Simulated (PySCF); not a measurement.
# C2H2N2Pt (Pt(HCN)2): the cost of one run

The runs use PySCF 2.14.0; PBE0, Pt def2-SVP with ECP60, N def2-SVP, C def2-SVP, H def2-SVP; scalar-relativistic core potentials, no spin–orbit coupling.

2 further runs of the same task are left out: 2 for a known fault of the program.

## Step 1: Starting geometry

7 atoms, charge 0, spin multiplicity 1.

Bond lengths: Pt1–N2 2.040 Å, Pt1–N5 2.040 Å, N2–C3 1.160 Å, C3–H4 1.070 Å, N5–C6 1.160 Å, C6–H7 1.070 Å. Angles: N2–Pt1–N5 180.0°, Pt1–N2–C3 180.0°, N2–C3–H4 180.0°, Pt1–N5–C6 180.0°, N5–C6–H7 180.0°.

Geometry (Å):

```tsv
atom	x (Å)	y (Å)	z (Å)
Pt1	0.0000	0.0000	0.0000
N2	0.0000	0.0000	2.0400
C3	0.0000	0.0000	3.2000
H4	0.0000	0.0000	4.2700
N5	0.0000	0.0000	-2.0400
C6	0.0000	0.0000	-3.2000
H7	0.0000	0.0000	-4.2700
```

Formal oxidation states: Pt +0.

## Step 2: SCF at the start, singlet

File run.py (the lines that set the calculation):

```python
mol = gto.M(atom='''
Pt     0.00000     0.00000     0.00000
N      0.00000     0.00000     2.04000
C      0.00000     0.00000     3.20000
H      0.00000     0.00000     4.27000
N      0.00000     0.00000    -2.04000
C      0.00000     0.00000    -3.20000
H      0.00000     0.00000    -4.27000''',
    basis={'Pt': 'def2-SVP', 'N': 'def2-SVP', 'C': 'def2-SVP', 'H': 'def2-SVP'},
    ecp={'Pt': 'def2-SVP'},
    charge=0, spin=0)
mf = dft.RKS(mol, xc='PBE0')
mf.grids.atom_grid = (50, 194)
mf = mf.density_fit()  # fitting sets: Pt def2-universal-JKFIT, N def2-universal-JKFIT, C def2-universal-JKFIT, H def2-universal-JKFIT
mf.conv_tol = 1e-08; mf.max_cycle = 55
mf.kernel(dm0)  # dm0: free metal ions and neutral atoms
```

On the command line:

```sh
$ OMP_NUM_THREADS=2 python run.py
```

What time and memory should one allow on 2 threads of Arm Neoverse V2, shared host?

About 2.3 s, with a peak of 0.47 GiB.
